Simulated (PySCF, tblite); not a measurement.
# C₄H₁₀AlBrS: geometry, infrared bands and NMR shifts

Wanted: the infrared bands and NMR shifts of C₄H₁₀AlBrS (`[CH3][AlH2-][S@@+](C)/C=C\Br`), by calculation.

The runs use tblite 0.8.0 and PySCF 2.14.0, with density-fitted response routines of our own; the level of theory stands in each step. All values are computed, except where a source is named. Atoms are numbered from 0 throughout.

## Step 1: The molecule as given

17 atoms, charge 0, multiplicity 1; geometry from: force field or distance geometry start.

Bonds of the start (Å): C0–Al1 2.01, Al1–S2 2.23, S2–C3 1.77, S2–C4 1.76, C4–C5 1.33, C5–Br6 1.91, C0–H7 1.13, C0–H8 1.10, C0–H9 1.09, Al1–H10 1.60, Al1–H11 1.60, C3–H12 1.10, C3–H13 1.12, C3–H14 1.09, C4–H15 1.08, C5–H16 1.09.

## Step 2: Optimising the geometry with GFN2-xTB

What the job is given:

```
{"job": {"kind": "relax", "xc": "GFN2-xTB", "basis": "xTB"}, "charge": 0, "multiplicity": 1}
C      2.540500    -1.183900     0.659000
Al     1.442300    -0.087400    -0.614500
S     -0.503300     0.484300     0.319500
C     -0.751000     2.218500     0.055000
C     -1.709100    -0.508200    -0.490100
C     -2.584100    -1.226300     0.209300
Br    -2.584300    -1.219500     2.118100
H      2.167200    -1.011100     1.707100
H      2.496900    -2.254100     0.417500
H      3.572000    -0.839500     0.599700
H      1.148200    -0.957500    -1.925400
H      2.218200     1.264200    -0.994000
H     -1.774600     2.410700    -0.312300
H     -0.609100     2.744300     1.037200
H      0.020100     2.582000    -0.625900
H     -1.777900    -0.565600    -1.565500
H     -3.319200    -1.838900    -0.305800
```

On the command line:

```
> OMP_NUM_THREADS=1 python probes_run.py task.json out
```

The driver reads the jobs from task.json and runs them one after another.

The program printed:

```text
step      E/eV     max force
  0    -598.18334    3.792
  1    -598.50473    2.633
  2    -598.79736    0.957
  3    -598.87218    0.710
  4    -598.91888    0.463
  5    -598.94622    0.396
  6    -598.97592    0.389
  7    -599.00182    0.360
  8    -599.02060    0.267
  9    -599.03399    0.273
 10    -599.04772    0.299
 11    -599.06216    0.352
 12    -599.07799    0.324
 13    -599.09309    0.262
 14    -599.10524    0.233
 15    -599.11483    0.235
 16    -599.12265    0.224
 17    -599.12927    0.194
 18    -599.13483    0.172
 19    -599.13989    0.175
 20    -599.14628    0.254
 21    -599.15487    0.272
 22    -599.16371    0.324
 23    -599.17024    0.264
 24    -599.17378    0.136
 25    -599.17606    0.126
 26    -599.17889    0.159
 27    -599.18194    0.147
 28    -599.18443    0.117
 29    -599.18623    0.097
 30    -599.18804    0.113
 31    -599.19057    0.161
 32    -599.19405    0.194
 33    -599.19745    0.142
 34    -599.19980    0.125
 35    -599.20166    0.116
 36    -599.20416    0.190
 37    -599.20807    0.251
 38    -599.21263    0.223
 39    -599.21592    0.139
 40    -599.21812    0.118
 41    -599.22024    0.144
 42    -599.22349    0.204
 43    -599.22847    0.239
 44    -599.23350    0.271
 45    -599.23856    0.168
 46    -599.24352    0.252
 47    -599.25141    0.300
 48    -599.25770    0.254
 49    -599.26613    0.171
 50    -599.26870    0.264
 51    -599.27282    0.218
 52    -599.27541    0.168
 53    -599.28692    0.161
 54    -599.29050    0.175
 55    -599.29511    0.162
 56    -599.29899    0.183
 57    -599.30515    0.217
 58    -599.31063    0.180
 59    -599.31471    0.158
 60    -599.31419    0.272
 61    -599.31947    0.194
 62    -599.32204    0.149
 63    -599.32953    0.162
 64    -599.33317    0.133
 65    -599.33716    0.164
 66    -599.33967    0.146
 67    -599.34387    0.101
 68    -599.34585    0.104
 69    -599.34858    0.126
 70    -599.35100    0.145
 71    -599.35380    0.130
 72    -599.35644    0.122
 73    -599.35872    0.096
 74    -599.36061    0.128
 75    -599.36290    0.147
 76    -599.36640    0.132
 77    -599.37170    0.187
 78    -599.37803    0.211
 79    -599.38201    0.168
 80    -599.38533    0.135
 81    -599.38775    0.121
 82    -599.39013    0.099
 83    -599.39110    0.076
 84    -599.39259    0.068
 85    -599.39339    0.076
 86    -599.39415    0.067
 87    -599.39505    0.068
 88    -599.39637    0.091
 89    -599.39814    0.119
 90    -599.40034    0.119
 91    -599.40257    0.102
 92    -599.40425    0.083
 93    -599.40538    0.080
 94    -599.40625    0.089
 95    -599.40714    0.058
 96    -599.40810    0.061
 97    -599.40919    0.075
 98    -599.41045    0.107
 99    -599.41171    0.108
100    -599.41284    0.101
101    -599.41390    0.081
102    -599.41504    0.096
103    -599.41627    0.138
104    -599.41724    0.076
105    -599.41793    0.054
106    -599.41841    0.049
107    -599.41886    0.055
108    -599.41937    0.062
109    -599.41984    0.044
110    -599.42016    0.040
111    -599.42037    0.037
112    -599.42056    0.034
113    -599.42078    0.037
114    -599.42098    0.034
115    -599.42113    0.033
116    -599.42128    0.031
117    -599.42148    0.038
118    -599.42177    0.042
119    -599.42216    0.040
120    -599.42264    0.048
121    -599.42310    0.043
122    -599.42353    0.046
123    -599.42398    0.044
124    -599.42440    0.036
125    -599.42468    0.033
126    -599.42483    0.026
127    -599.42496    0.030
128    -599.42511    0.033
129    -599.42533    0.036
130    -599.42558    0.034
131    -599.42580    0.031
132    -599.42598    0.030
133    -599.42619    0.035
134    -599.42648    0.039
135    -599.42684    0.039
136    -599.42719    0.037
137    -599.42746    0.037
138    -599.42770    0.043
139    -599.42802    0.038
140    -599.42850    0.047
141    -599.42916    0.067
142    -599.42985    0.070
143    -599.43053    0.069
144    -599.43099    0.054
145    -599.43128    0.037
146    -599.43147    0.031
147    -599.43163    0.024
148    -599.43172    0.022
149    -599.43177    0.019
150    -599.43182    0.016
151    -599.43186    0.015
152    -599.43191    0.017
153    -599.43196    0.016
154    -599.43201    0.014
155    -599.43206    0.016
156    -599.43210    0.013
157    -599.43213    0.012
158    -599.43215    0.010
159    -599.43216    0.011
160    -599.43217    0.009
```

Step by step: (not every step is listed)

| step | energy from step 0 (eV) | largest force (eV/Å) |
| --- | --- | --- |
| 0 | 0.0000 | 3.7921 |
| 1 | -0.3214 | 2.6326 |
| 2 | -0.6140 | 0.9574 |
| 3 | -0.6888 | 0.7104 |
| 4 | -0.7355 | 0.4625 |
| 5 | -0.7629 | 0.3958 |
| 6 | -0.7926 | 0.3892 |
| 7 | -0.8185 | 0.3599 |
| 8 | -0.8373 | 0.2668 |
| 22 | -0.9804 | 0.3245 |
| 36 | -1.0208 | 0.1899 |
| 50 | -1.0854 | 0.2637 |
| 64 | -1.1498 | 0.1330 |
| 78 | -1.1947 | 0.2110 |
| 92 | -1.2209 | 0.0826 |
| 106 | -1.2351 | 0.0489 |
| 120 | -1.2393 | 0.0476 |
| 134 | -1.2431 | 0.0387 |
| 148 | -1.2484 | 0.0219 |
| 155 | -1.2487 | 0.0158 |
| 156 | -1.2488 | 0.0130 |
| 157 | -1.2488 | 0.0119 |
| 158 | -1.2488 | 0.0102 |
| 159 | -1.2488 | 0.0112 |
| 160 | -1.2488 | 0.0092 |

Close pairs (by a distance rule), those that changed most:

| bond | before (Å) | after (Å) | change (Å) |
| --- | --- | --- | --- |
| Al1–S2 | 2.233 | 2.528 | +0.296 |
| Al1–H11 | 1.604 | 1.564 | -0.040 |
| C3–H13 | 1.123 | 1.086 | -0.037 |
| S2–C3 | 1.772 | 1.807 | +0.035 |
| C5–Br6 | 1.909 | 1.879 | -0.030 |
| C0–H7 | 1.126 | 1.098 | -0.028 |
| Al1–H10 | 1.601 | 1.578 | -0.022 |
| C0–Al1 | 2.008 | 1.987 | -0.020 |

The next job starts from the end point, and lists it.

## Step 3: Harmonic vibrations with GFN2-xTB

What the job is given:

```
{"job": {"kind": "ir", "xc": "GFN2-xTB", "basis": "xTB"}, "charge": 0, "multiplicity": 1}
C      1.999083    -1.451274     0.663572
Al     1.481891     0.141421    -0.406806
S     -0.632684     0.920548     0.739823
C     -0.758362     2.325323    -0.389306
C     -1.538706    -0.276396    -0.169934
C     -1.850845    -1.466884     0.323148
Br    -1.372912    -1.973210     2.067958
H      1.751659    -1.415981     1.732263
H      1.572507    -2.389234     0.283231
H      3.088056    -1.585339     0.616112
H      0.725649     0.007340    -1.785776
H      2.086889     1.571143    -0.217289
H     -1.803178     2.508199    -0.621781
H     -0.339571     3.181610     0.130830
H     -0.176921     2.119709    -1.291445
H     -1.841028     0.012346    -1.164131
H     -2.398526    -2.217290    -0.221457
```

The program printed:

```text
mode    cm-1     km/mol
  1      41.6      1.88
  2      59.0      1.45
  3      85.1      0.22
  4      92.2      0.32
  5     105.3      1.11
  6     145.6      0.87
  7     162.6      0.45
  8     178.6      0.09
  9     226.1      0.71
 10     247.1     11.65
 11     332.7      5.38
 12     362.0      0.63
 13     485.9      5.16
 14     494.6      4.07
 15     532.9     27.60
 16     603.8    109.39
 17     613.0     23.19
 18     631.7     10.95
 19     687.6      8.30
 20     731.6    319.80
 21     736.7    332.46
 22     781.0    145.51
 23     790.2    317.78
 24     802.7     18.32
 25     947.4      2.61
 26     959.1     11.72
 27    1131.2      4.23
 28    1216.6     53.10
 29    1313.7      1.09
 30    1325.8     15.96
 31    1416.0      6.83
 32    1435.5      7.33
 33    1453.2      3.67
 34    1461.1      2.97
 35    1602.9      1.85
 36    1619.0    335.27
 37    1697.5    260.77
 38    2893.3     51.76
 39    2901.8     38.13
 40    2916.0      8.84
 41    2943.4      0.62
 42    3040.0      3.15
 43    3055.7      1.20
 44    3076.7      2.95
 45    3099.0      5.77
```

The strongest bands and the atoms that carry them (share of the mass-weighted mode):

| cm⁻¹ | km/mol | atoms |
| --- | --- | --- |
| 604 | 109.4 | H11 31 %, H8 24 %, C0 17 %, H10 12 % |
| 732 | 319.8 | C3 27 %, H10 21 %, S2 18 %, H11 14 % |
| 737 | 332.5 | H10 27 %, C3 24 %, H11 15 %, S2 15 % |
| 781 | 145.5 | C4 27 %, H10 22 %, H11 18 % |
| 790 | 317.8 | H10 24 %, H11 22 %, C4 19 % |
| 1217 | 53.1 | H16 45 %, H15 33 %, C4 11 %, C5 11 % |
| 1619 | 335.3 | H10 86 % |
| 1698 | 260.8 | H11 94 % |

## Step 4: NMR shieldings: PBE0/pcSseg-1

The job, as its differences from that of step 3:

```diff
@@ -1,2 +1,2 @@
-{"job": {"kind": "ir", "xc": "GFN2-xTB", "basis": "xTB"}, "charge": 0, "multiplicity": 1}
+{"job": {"kind": "nmr", "xc": "PBE0", "basis": "pcSseg-1"}, "charge": 0, "multiplicity": 1}
 C      1.999083    -1.451274     0.663572
```

Level: GIAO PBE0/pcSseg-1 NMR shielding, non-relativistic, gas phase.

The program printed:

```text
coarse grid: 65440 points
cycle   1  E = -3372.0546441738  dE = -7.008e-01  |g| = 8.013e-01  |ddm| = 3.793e+00
cycle   2  E = -3372.0509485091  dE =  3.696e-03  |g| = 5.733e-01  |ddm| = 8.451e-01
cycle   3  E = -3372.1066981854  dE = -5.575e-02  |g| = 1.603e-01  |ddm| = 5.683e-01
cycle   4  E = -3372.1130862491  dE = -6.388e-03  |g| = 3.628e-02  |ddm| = 1.508e-01
cycle   5  E = -3372.1132847411  dE = -1.985e-04  |g| = 1.559e-02  |ddm| = 3.701e-02
cycle   6  E = -3372.1133457007  dE = -6.096e-05  |g| = 2.522e-03  |ddm| = 1.373e-02
cycle   7  E = -3372.1133469898  dE = -1.289e-06  |g| = 7.404e-04  |ddm| = 2.950e-03
final grid: 135264 points
cycle   8  E = -3372.1134107532  dE =  8.125e-08  |g| = 1.054e-03  |ddm| = 2.608e-03
cycle   9  E = -3372.1134102926  dE =  4.606e-07  |g| = 1.657e-03  |ddm| = 2.800e-03
cycle  10  E = -3372.1134110529  dE = -7.602e-07  |g| = 1.564e-04  |ddm| = 1.732e-03
cycle  11  E = -3372.1134110574  dE = -4.502e-09  |g| = 2.525e-05  |ddm| = 1.368e-04
cycle  12  E = -3372.1134110575  dE = -1.596e-10  |g| = 9.264e-06  |ddm| = 3.364e-05
converged SCF energy = -3372.1134110575

GIAO shielding tensors (ppm)
atom      isotropic    diamagn.    paramagn.     s11        s22        s33       span
  0 C      197.071     249.709     -52.638    188.937    193.095    209.182     20.244
  1 Al     384.303     795.648    -411.345    327.405    383.412    442.093    114.688
  2 S      536.134    1058.769    -522.635    417.489    471.507    719.406    301.917
  3 C      161.498     252.225     -90.727    145.348    151.536    187.610     42.262
  4 C       44.485     261.743    -217.258    -59.376     76.759    116.074    175.450
  5 C       56.543     250.365    -193.822    -41.303     78.185    132.746    174.049
  6 Br    2065.001    3124.056   -1059.055   1498.016   2020.307   2676.680   1178.665
  7 H       31.718      30.698       1.021     26.599     31.271     37.285     10.687
  8 H       31.769      30.599       1.170     27.084     31.003     37.220     10.136
  9 H       32.092      28.321       3.771     27.154     28.045     41.078     13.924
 10 H       27.706      31.095      -3.389     24.627     27.493     30.999      6.372
 11 H       27.493      30.533      -3.039     23.345     26.823     32.313      8.967
 12 H       29.454      29.124       0.331     23.876     26.947     37.540     13.664
 13 H       29.426      29.549      -0.123     24.626     25.815     37.837     13.211
 14 H       28.649      30.535      -1.886     23.255     28.501     34.192     10.938
 15 H       25.614      33.014      -7.401     22.817     26.108     27.916      5.098
 16 H       25.205      29.430      -4.225     20.106     26.357     29.153      9.047
```

Run time: 1.7 min. Hardware: 1 thread of Intel Xeon at 2.50GHz, shared host; peak memory 1 GiB.

Shifts follow as δ = σ(reference) − σ, with reference shieldings (ppm) from runs at the same level and on the same kind of geometry: ¹H TMS 31.72, ¹³C TMS 186.9, ³³S CS2 504, ²⁷Al AlH4- 490.0, ⁷⁹Br HBr 2622. The references are single molecules in the gas phase. Shifts against hydride references such as AlH4− lie on their own scale. Atoms listed in one row are averaged.

| atoms | environment | σ (ppm) | δ (ppm) |
| --- | --- | --- | --- |
| C4 | alkene CH | 44.5 | 142.4 |
| C5 | alkene CH | 56.5 | 130.4 |
| C3 | methyl carbon bonded to S | 161.5 | 25.4 |
| C0 | methyl carbon bonded to Al | 197.1 | -10.1 |
| H16 | hydrogen on an alkene CH | 25.21 | 6.51 |
| H15 | hydrogen on an alkene CH | 25.61 | 6.10 |
| H11 | hydrogen on an aluminium bonded to C, S | 27.49 | 4.22 |
| H10 | hydrogen on an aluminium bonded to C, S | 27.71 | 4.01 |
| H12, H13, H14 | hydrogen on a methyl carbon bonded to S | 29.18 | 2.54 |
| H7, H8, H9 | hydrogen on a methyl carbon bonded to Al | 31.86 | -0.14 |
| Al1 | aluminium bonded to C, S, 2 H | 384.3 | 105.7 |
| S2 | sulfur bonded to 2 C, Al | 536 | -32 |
| Br6 | bromine bonded to C | 2065 | 557 |

The run also stored atomic charges by several schemes (e):

| atoms | Mulliken | IAO | Hirshfeld | ESP fit |
| --- | --- | --- | --- | --- |
| C0 | -0.71 | -0.79 | -0.29 | -0.88 |
| Al1 | 0.75 | 0.56 | 0.33 | 0.91 |
| S2 | 0.01 | 0.33 | 0.16 | -0.06 |
| C3 | -0.37 | -0.50 | -0.10 | -0.27 |
| C4 | -0.24 | -0.27 | -0.06 | 0.07 |
| C5 | -0.08 | -0.23 | -0.05 | -0.50 |
| Br6 | -0.07 | 0.05 | 0.04 | 0.05 |

Mayer bond orders: C0–Al1 0.87, Al1–S2 0.25, S2–C3 0.97, S2–C4 0.98, C4–C5 1.82, C5–Br6 1.08.

## Step 5: Outcome

| quantity | value |
| --- | --- |
| strongest single infrared mode (GFN2-xTB) | 1619 cm⁻¹, 335 km/mol |
| zero-point energy (GFN2-xTB) | 73.5 kcal/mol |
| ¹³C shifts against TMS (PBE0/pcSseg-1) | 142.4, 130.4, 25.4, -10.1 ppm |
| ¹H shifts against TMS (PBE0/pcSseg-1, means over atoms taken as alike) | 6.51, 6.10, 4.22, 4.01, 2.54, -0.14 ppm |
| ²⁷Al shifts against AlH4- (PBE0/pcSseg-1) | 105.7 ppm |
| ³³S shifts against CS2 (PBE0/pcSseg-1) | -32 ppm |
| ⁷⁹Br shifts against HBr (PBE0/pcSseg-1) | 557 ppm |

What this shows: The optimisation took 160 steps and gained 1.249 eV; among the close pairs (by a distance rule), Al1–S2 changed most, from 2.233 to 2.528 Å. All 45 modes are real, so the xTB geometry is a minimum. The strongest single mode, at 1619 cm⁻¹, moves mainly H10. Unscaled tight-binding wavenumbers are off by several per cent, some by more. Its intensities can rank the bands wrongly. C5 stands next to heavy halogen, whose spin-orbit shielding this run leaves out, so the computed shift lies too far downfield, most of all for carbon beside Br or I. At PBE0/pcSseg-1: The largest span, 1179 ppm, is at Br6, where the paramagnetic term is -1059 ppm. Spin-orbit coupling is left out, which matters for shieldings and couplings at and beside the heavy atoms.
